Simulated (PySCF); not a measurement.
# C7H10O: a tour of settings, part 2 of 2

PySCF 2.14.0. Atoms count from 0. The steps go on from the part before.

**4. Spin-spin couplings: KT3/pcSseg-0 in tetrahydrofuran**

Job settings and geometry (Å):

```
{"job": {"kind": "j", "xc": "KT3", "basis": "pcSseg-0", "solvent": "tetrahydrofuran", "grid": 1}, "charge": 0, "multiplicity": 1}
C      1.872765     1.510803     0.807674
C      1.586562     0.328114     0.297192
C      0.690047     0.102660    -0.886065
C     -0.351802    -0.940974    -0.581280
C     -0.250580    -2.189902    -1.032541
C     -1.521682    -0.601217     0.280584
C     -1.677789     0.840956     0.687372
O     -2.312180    -1.448364     0.631738
H      1.466973     2.422186     0.398025
H      2.533209     1.622696     1.650393
H      2.009681    -0.571751     0.724250
H      1.305101    -0.258204    -1.715800
H      0.229418     1.043265    -1.190349
H     -1.001527    -2.919499    -0.778306
H      0.563567    -2.517594    -1.657045
H     -2.541640     0.938256     1.339799
H     -1.823810     1.462905    -0.193746
H     -0.785073     1.181982     1.206448
```

With the program's defaults for keys left out, this is: KT3/pcSseg-0 indirect spin-spin coupling, non-relativistic, IEF-PCM tetrahydrofuran.

Standard output:

```text
final grid: 66160 points
cycle   1  E = -352.4316801428  dE =  8.397e-01  |g| = 8.853e-01  |ddm| = 4.388e+00
cycle   2  E = -351.7094013270  dE =  7.223e-01  |g| = 1.987e+00  |ddm| = 4.756e+00
cycle   3  E = -352.5724805107  dE = -8.631e-01  |g| = 3.150e-01  |ddm| = 4.089e+00
cycle   4  E = -352.5968780573  dE = -2.440e-02  |g| = 7.332e-02  |ddm| = 4.893e-01
cycle   5  E = -352.5980425187  dE = -1.164e-03  |g| = 2.684e-02  |ddm| = 9.725e-02
cycle   6  E = -352.5982108255  dE = -1.683e-04  |g| = 9.658e-03  |ddm| = 4.375e-02
cycle   7  E = -352.5982359135  dE = -2.509e-05  |g| = 2.757e-03  |ddm| = 1.172e-02
cycle   8  E = -352.5982378844  dE = -1.971e-06  |g| = 3.438e-04  |ddm| = 4.118e-03
cycle   9  E = -352.5982378987  dE = -1.435e-08  |g| = 2.587e-04  |ddm| = 7.745e-04
cycle  10  E = -352.5982379156  dE = -1.683e-08  |g| = 9.582e-05  |ddm| = 4.130e-04
cycle  11  E = -352.5982379181  dE = -2.531e-09  |g| = 1.269e-05  |ddm| = 1.173e-04
cycle  12  E = -352.5982379181  dE = -4.013e-11  |g| = 2.073e-06  |ddm| = 2.503e-05
converged SCF energy = -352.5982379181

Indirect spin-spin couplings (Hz)
  i      j    bonds     total        FC       PSO       DSO        SD
  0 C    1 C    1    148.870   157.601    -8.898     0.167         -
  0 C    2 C    2     -3.420    -3.024    -0.367    -0.029         -
  0 C    3 C    3      7.762     7.763     0.034    -0.036         -
  0 C    5 C    4     -0.401    -0.389    -0.012    -0.000         -
  0 C    6 C    5      0.995     1.015    -0.039     0.019         -
  0 C    8 H    1    175.381   174.025     0.621     0.735         -
  0 C    9 H    1    181.263   179.946     0.629     0.687         -
  0 C   10 H    2     -7.355    -5.476    -1.391    -0.488         -
  0 C   11 H    3      9.736    10.047     0.007    -0.319         -
  0 C   12 H    3      6.316     6.628    -0.382     0.070         -
  0 C   13 H    5      0.187     0.334     0.110    -0.258         -
  0 C   17 H    6      0.216    -0.097    -0.119     0.432         -
  1 C    2 C    1     72.584    73.426    -1.088     0.246         -
  1 C    3 C    2    -12.131   -11.967    -0.234     0.071         -
  1 C    4 C    3      8.008     7.979     0.049    -0.019         -
  1 C    5 C    3      1.512     1.461     0.004     0.048         -
  1 C    6 C    4      0.826     0.773     0.021     0.032         -
  1 C    7 O    4      0.743     0.724    -0.003     0.022         -
  1 C    8 H    2    -10.429    -8.329    -1.645    -0.455         -
  1 C    9 H    2     -8.087    -6.100    -1.500    -0.488         -
  1 C   10 H    1    181.623   180.170     0.472     0.981         -
  1 C   11 H    2    -14.952   -14.998     0.056    -0.010         -
  1 C   12 H    2     -9.641    -9.375    -0.225    -0.041         -
  1 C   13 H    4     -2.972    -2.839     0.097    -0.230         -
  1 C   14 H    4     -2.743    -2.696    -0.022    -0.025         -
  2 C    3 C    1     75.442    76.159    -1.002     0.284         -
  2 C    4 C    2     -1.744    -1.383    -0.347    -0.014         -
  2 C    5 C    2      3.865     3.901    -0.090     0.054         -
  2 C    6 C    3     -1.121    -1.132    -0.035     0.046         -
  2 C    7 O    3     -1.081    -1.091    -0.033     0.043         -
  2 C    8 H    3      8.750     8.866    -0.171     0.056         -
  2 C    9 H    3     13.857    14.211     0.079    -0.434         -
  2 C   10 H    2      1.057     1.201    -0.018    -0.127         -
  2 C   11 H    1    143.082   140.799     1.232     1.051         -
  2 C   12 H    1    142.214   139.936     1.183     1.094         -
  2 C   13 H    3     11.505    11.841     0.089    -0.425         -
  2 C   14 H    3      6.981     7.069    -0.158     0.070         -
  2 C   15 H    4      1.000     1.142     0.136    -0.279         -
  2 C   16 H    4      0.569     0.466    -0.109     0.212         -
  2 C   17 H    4      0.389     0.226    -0.132     0.295         -
  3 C    4 C    1    153.017   161.509    -8.719     0.227         -
  3 C    5 C    1     94.561    96.292    -2.076     0.345         -
  3 C    6 C    2     22.782    22.791    -0.044     0.034         -
  3 C    7 O    2     -2.383    -2.150    -0.244     0.011         -
  3 C    8 H    4     -1.848    -1.761     0.026    -0.113         -
  3 C    9 H    4     -1.668    -1.548     0.094    -0.214         -
  3 C   10 H    3      3.229     3.036    -0.021     0.214         -
  3 C   11 H    2     -9.499    -9.295    -0.265     0.061         -
  3 C   12 H    2    -10.411   -10.431    -0.054     0.074         -
  3 C   13 H    2     -9.650    -7.571    -1.796    -0.283         -
  3 C   14 H    2     -7.237    -5.286    -1.610    -0.341         -
  3 C   15 H    3      4.411     4.618     0.144    -0.351         -
  3 C   16 H    3     -0.570    -0.585    -0.099     0.114         -
  3 C   17 H    3     -0.759    -0.759    -0.147     0.146         -
  4 C    5 C    2     -3.950    -4.671     0.707     0.014         -
  4 C    6 C    3      0.684     0.484     0.278    -0.078         -
  4 C    7 O    3     -8.607    -8.055    -0.550    -0.002         -
  4 C    9 H    5      0.474     0.597     0.094    -0.217         -
  4 C   10 H    4     -0.501    -0.540    -0.038     0.077         -
  4 C   11 H    3      6.476     6.778    -0.413     0.111         -
  4 C   12 H    3      8.350     8.653     0.078    -0.381         -
  4 C   13 H    1    183.336   182.418     0.117     0.801         -
  4 C   14 H    1    185.398   184.543     0.099     0.757         -
  4 C   15 H    4      0.881     1.075     0.157    -0.350         -
  4 C   16 H    4     -0.455    -0.323     0.118    -0.250         -
  4 C   17 H    4     -0.270    -0.131     0.134    -0.273         -
  5 C    6 C    1     72.759    74.358    -1.874     0.276         -
  5 C    7 O    1     33.548    14.224    19.457    -0.133         -
  5 C   11 H    3      8.393     8.557     0.121    -0.285         -
  5 C   12 H    3      3.003     3.039    -0.245     0.209         -
  5 C   13 H    3      7.432     7.568    -0.239     0.104         -
  5 C   14 H    3     12.060    12.239     0.216    -0.394         -
  5 C   15 H    2     -9.206    -8.779    -0.452     0.025         -
  5 C   16 H    2    -10.693   -10.636    -0.162     0.105         -
  5 C   17 H    2    -10.538   -10.461    -0.213     0.136         -
  6 C    7 O    2     -5.614    -7.817     2.175     0.028         -
  6 C    8 H    6      0.408     0.359    -0.085     0.134         -
  6 C   11 H    4     -0.549    -0.403     0.143    -0.289         -
  6 C   14 H    4      1.258     1.380     0.202    -0.324         -
  6 C   15 H    1    145.548   143.345     1.389     0.814         -
  6 C   16 H    1    136.359   134.025     1.479     0.855         -
  6 C   17 H    1    139.371   137.172     1.306     0.893         -
  7 O    8 H    6      0.169    -0.004     0.066     0.107         -
  7 O    9 H    6      0.153     0.044     0.009     0.100         -
  7 O   12 H    4      1.092     0.626     0.303     0.163         -
  7 O   13 H    4      1.769     1.983    -0.030    -0.184         -
  7 O   14 H    4      1.351     1.609    -0.459     0.201         -
  7 O   15 H    3     -1.336    -2.190     0.867    -0.013         -
  7 O   16 H    3     -5.072    -5.748     0.457     0.220         -
  7 O   17 H    3     -5.002    -5.724     0.499     0.223         -
  8 H    9 H    2     -6.337    -4.665     1.553    -3.226         -
  8 H   10 H    3     12.074    14.496     0.716    -3.137         -
  8 H   11 H    4     -3.664    -3.083     0.276    -0.857         -
  8 H   13 H    6     -0.557     0.016     0.395    -0.968         -
  8 H   14 H    6     -0.450     0.018     0.328    -0.795         -
  8 H   15 H    7     -0.190     0.054     0.168    -0.412         -
  8 H   16 H    7      0.416     0.006    -0.341     0.751         -
  8 H   17 H    7      0.864    -0.066    -0.745     1.674         -
  9 H   10 H    3      8.346     9.106    -0.226    -0.534         -
  9 H   11 H    4     -3.995    -3.043     0.561    -1.513         -
  9 H   12 H    4     -1.589    -0.557     0.509    -1.541         -
  9 H   13 H    6     -0.494     0.018     0.342    -0.854         -
  9 H   14 H    6     -0.472    -0.042     0.292    -0.721         -
  9 H   15 H    7     -0.368     0.024     0.270    -0.662         -
  9 H   16 H    7     -0.454    -0.005     0.312    -0.760         -
 10 H   11 H    3      2.568     2.852     0.201    -0.484         -
 10 H   12 H    3      6.633     8.193     1.061    -2.621         -
 10 H   14 H    5      0.352     0.151    -0.222     0.423         -
 10 H   15 H    6     -0.518    -0.005     0.407    -0.920         -
 10 H   16 H    6     -0.554     0.020     0.489    -1.062         -
 11 H   12 H    2    -15.419   -14.569     0.800    -1.650         -
 11 H   13 H    4     -1.228    -0.234     0.509    -1.503         -
 11 H   15 H    5     -0.723     0.101     0.691    -1.514         -
 11 H   16 H    5     -0.412    -0.018     0.358    -0.752         -
 11 H   17 H    5     -0.427     0.181     0.550    -1.158         -
 12 H   13 H    4     -1.649    -0.651     0.627    -1.626         -
 12 H   14 H    4     -2.354    -1.598     0.468    -1.224         -
 12 H   15 H    5     -0.600    -0.083     0.393    -0.911         -
 12 H   16 H    5      1.180    -0.278    -1.172     2.630         -
 12 H   17 H    5      0.700    -0.052    -0.689     1.441         -
 13 H   14 H    2     -6.277    -4.617     1.416    -3.077         -
 13 H   15 H    5     -0.477     0.174     0.433    -1.084         -
 13 H   16 H    5     -0.548     0.071     0.399    -1.019         -
 13 H   17 H    5     -0.640     0.037     0.449    -1.125         -
 14 H   16 H    5     -0.539     0.052     0.417    -1.007         -
 14 H   17 H    5     -0.574     0.041     0.452    -1.068         -
 15 H   16 H    2    -15.532   -14.324     1.031    -2.238         -
 15 H   17 H    2    -14.952   -13.735     0.949    -2.165         -
 16 H   17 H    2    -18.838   -17.912     0.999    -1.925         -
```

It took 7.3 s on 1 thread of Intel Xeon Platinum 8488C, shared host; peak memory 0.61 GiB.

The basis is not made for couplings: without tight functions at the nuclei these values are rough.

This run: J(C4,H14) 185.4 Hz, J(C4,H13) 183.3 Hz, J(C1,H10) 181.6 Hz (means over like pairs).

**5. Shielding tensors: KT3/pcSseg-1**

The job, as its differences from that of step 4:

```diff
@@ -1,2 +1,2 @@
-{"job": {"kind": "j", "xc": "KT3", "basis": "pcSseg-0", "solvent": "tetrahydrofuran", "grid": 1}, "charge": 0, "multiplicity": 1}
+{"job": {"kind": "nmr", "xc": "KT3", "basis": "pcSseg-1", "pop": false, "scf": {"guess": "random", "max_cycle": 94}, "grid": 0}, "charge": 0, "multiplicity": 1}
 C      1.872765     1.510803     0.807674
```

Method: GIAO KT3/pcSseg-1 NMR shielding, non-relativistic, gas phase.

Standard output:

```text
start from random orthonormal orbitals
final grid: 14888 points
cycle   1  E = -275.3055745840  dE = -2.204e+02  |g| = 1.677e+01  |ddm| = 3.428e+02
cycle   2  E = -182.8005472896  dE =  9.251e+01  |g| = 1.739e+01  |ddm| = 7.810e+01
cycle   3  E = -314.4219708417  dE = -1.316e+02  |g| = 6.854e+00  |ddm| = 8.927e+01
cycle   4  E = -178.6639961930  dE =  1.358e+02  |g| = 1.884e+01  |ddm| = 5.673e+01
cycle   5  E = -226.6233649128  dE = -4.796e+01  |g| = 1.587e+01  |ddm| = 1.780e+01
cycle   6  E = -240.5167588647  dE = -1.389e+01  |g| = 1.528e+01  |ddm| = 1.414e+01
cycle   7  E = -255.9504301800  dE = -1.543e+01  |g| = 1.496e+01  |ddm| = 1.186e+01
cycle   8  E = -257.0069586951  dE = -1.057e+00  |g| = 1.491e+01  |ddm| = 1.794e+00
cycle   9  E = -261.7845721528  dE = -4.778e+00  |g| = 1.360e+01  |ddm| = 7.365e+00
cycle  10  E = -311.7425057445  dE = -4.996e+01  |g| = 1.030e+01  |ddm| = 2.052e+01
cycle  11  E = -300.1368062441  dE =  1.161e+01  |g| = 1.040e+01  |ddm| = 3.039e+01
cycle  12  E = -255.4350807065  dE =  4.470e+01  |g| = 1.251e+01  |ddm| = 5.168e+01
cycle  13  E = -320.4828094542  dE = -6.505e+01  |g| = 6.166e+00  |ddm| = 7.089e+01
cycle  14  E = -316.2381841323  dE =  4.245e+00  |g| = 8.572e+00  |ddm| = 8.003e+01
cycle  15  E = -330.3997668870  dE = -1.416e+01  |g| = 6.670e+00  |ddm| = 1.381e+01
cycle  16  E = -333.1937249036  dE = -2.794e+00  |g| = 6.227e+00  |ddm| = 4.403e+00
cycle  17  E = -339.1938166702  dE = -6.000e+00  |g| = 4.879e+00  |ddm| = 2.687e+01
cycle  18  E = -349.2135982147  dE = -1.002e+01  |g| = 3.215e+00  |ddm| = 1.106e+01
cycle  19  E = -349.1857852937  dE =  2.781e-02  |g| = 3.064e+00  |ddm| = 3.764e+00
cycle  20  E = -353.1336503331  dE = -3.948e+00  |g| = 8.758e-01  |ddm| = 3.597e+00
cycle  21  E = -352.9107834223  dE =  2.229e-01  |g| = 1.164e+00  |ddm| = 1.827e+00
cycle  22  E = -353.3264723895  dE = -4.157e-01  |g| = 1.831e-01  |ddm| = 1.168e+00
cycle  23  E = -353.3321787106  dE = -5.706e-03  |g| = 1.176e-01  |ddm| = 2.576e-01
cycle  24  E = -353.3342207848  dE = -2.042e-03  |g| = 7.072e-02  |ddm| = 1.454e-01
cycle  25  E = -353.3356338737  dE = -1.413e-03  |g| = 1.991e-02  |ddm| = 8.274e-02
cycle  26  E = -353.3357267852  dE = -9.291e-05  |g| = 5.776e-03  |ddm| = 2.144e-02
cycle  27  E = -353.3357354266  dE = -8.641e-06  |g| = 1.310e-03  |ddm| = 7.879e-03
cycle  28  E = -353.3357358195  dE = -3.929e-07  |g| = 4.544e-04  |ddm| = 1.772e-03
cycle  29  E = -353.3357358769  dE = -5.741e-08  |g| = 1.195e-04  |ddm| = 6.138e-04
cycle  30  E = -353.3357358766  dE =  2.856e-10  |g| = 1.227e-04  |ddm| = 2.492e-04
cycle  31  E = -353.3357358805  dE = -3.913e-09  |g| = 2.405e-05  |ddm| = 1.384e-04
cycle  32  E = -353.3357358806  dE = -1.241e-10  |g| = 7.511e-06  |ddm| = 3.012e-05
converged SCF energy = -353.3357358806

GIAO shielding tensors (ppm)
atom      isotropic    diamagn.    paramagn.     s11        s22        s33       span
  0 C       73.920     253.937    -180.017    -22.852     88.015    156.597    179.449
  1 C       49.593     256.717    -207.124    -54.913     60.383    143.310    198.224
  2 C      141.164     249.528    -108.364    129.181    140.454    153.857     24.676
  3 C       47.419     263.801    -216.383    -56.497     55.806    142.947    199.445
  4 C       65.032     251.323    -186.292    -25.648     59.889    160.854    186.502
  5 C        2.881     248.194    -245.313    -77.026    -11.799     97.467    174.494
  6 C      156.831     254.196     -97.364    140.101    145.276    185.116     45.016
  7 O     -259.668     398.595    -658.263   -760.563   -343.440    325.001   1085.564
  8 H       26.518      32.050      -5.532     23.177     26.541     29.836      6.659
  9 H       26.543      29.210      -2.668     23.757     25.765     30.107      6.350
 10 H       26.053      32.979      -6.927     23.512     26.013     28.633      5.120
 11 H       28.371      31.411      -3.040     24.869     27.783     32.461      7.592
 12 H       28.705      33.699      -4.994     26.994     28.336     30.786      3.791
 13 H       25.274      31.893      -6.619     23.171     23.744     28.907      5.737
 14 H       26.423      31.620      -5.197     23.570     26.109     29.591      6.021
 15 H       29.915      29.389       0.526     26.805     28.262     34.679      7.874
 16 H       29.457      31.547      -2.090     26.134     29.747     32.491      6.357
 17 H       28.864      33.348      -4.483     24.017     29.117     33.459      9.442
```

Wall time 42 s (1 thread of Intel Xeon Platinum 8488C, shared host); peak memory 0.66 GiB.

The run ended normally, but its values are not to be used for the molecule: grid level 0 is too coarse.

**6. Excited states and response: PBE0/MINI**

The job, as its differences from that of step 5:

```diff
@@ -1,2 +1,2 @@
-{"job": {"kind": "nmr", "xc": "KT3", "basis": "pcSseg-1", "pop": false, "scf": {"guess": "random", "max_cycle": 94}, "grid": 0}, "charge": 0, "multiplicity": 1}
+{"job": {"kind": "uv", "xc": "PBE0", "basis": "MINI", "nstates": 25, "ntriplets": 5, "tda": false, "scf": {"max_cycle": 51}}, "charge": 1, "multiplicity": 1}
 C      1.872765     1.510803     0.807674
```

Method: PBE0/MINI.

Standard output:

```text
RuntimeError: Electron number 59 and spin 0 are not consistent
Note mol.spin = 2S = Nalpha - Nbeta, not 2S+1
```

It took 0.01 s on 1 thread of Intel Xeon Platinum 8488C, shared host.

Diagnosis: Charge and multiplicity don't fit the number of electrons: an even count needs an odd multiplicity, and the reverse. Cure: mend the charge or the multiplicity.

**7. Run by run: spin-spin couplings**

Couplings (Hz), each a mean over the pairs like the one named, with basis size and wall time:

```tsv
run	C4–H13	C0–H9	C4–H14	C1–H10	C0–H8	C3–C4	C0–C1	functions	time
PBE0/def2-SVPD	206.7	200.2	195.7	198.4	193.7	180.8	182.2	243	85 s
KT3/pcSseg-0 in tetrahydrofuran	183.3	181.3	185.4	181.6	175.4	153.0	148.9	92	7.3 s
```

**8. Summary of results**

The summary covers parts 1 to 2.

| quantity | value |
| --- | --- |
| largest coupling of the table (PBE0/def2-SVPD) | 1J(C,H) C4–H13, 206.7 Hz |
| range of J(C4,H13), mean over like pairs | 183.3 to 206.7 Hz |
| property runs in this session | 5, of which 2 failed and 1 gave unsound results |

In words: Single values in the summary come from the first sound run of each kind (PBE0/def2-SVPD), which need not be the best level. Of the pairs tabulated at PBE0/def2-SVPD, C4–H13 couples most strongly (206.7 Hz; Fermi contact 206.2 Hz). Couplings across rotatable bonds belong to this one conformer; where others are populated, the observed values are averages. The coupling C4–H13, as a mean over pairs of its kind, runs from 183.3 Hz (KT3/pcSseg-0 in tetrahydrofuran) to 206.7 Hz (PBE0/def2-SVPD). Couplings from bases without tight functions are rough.
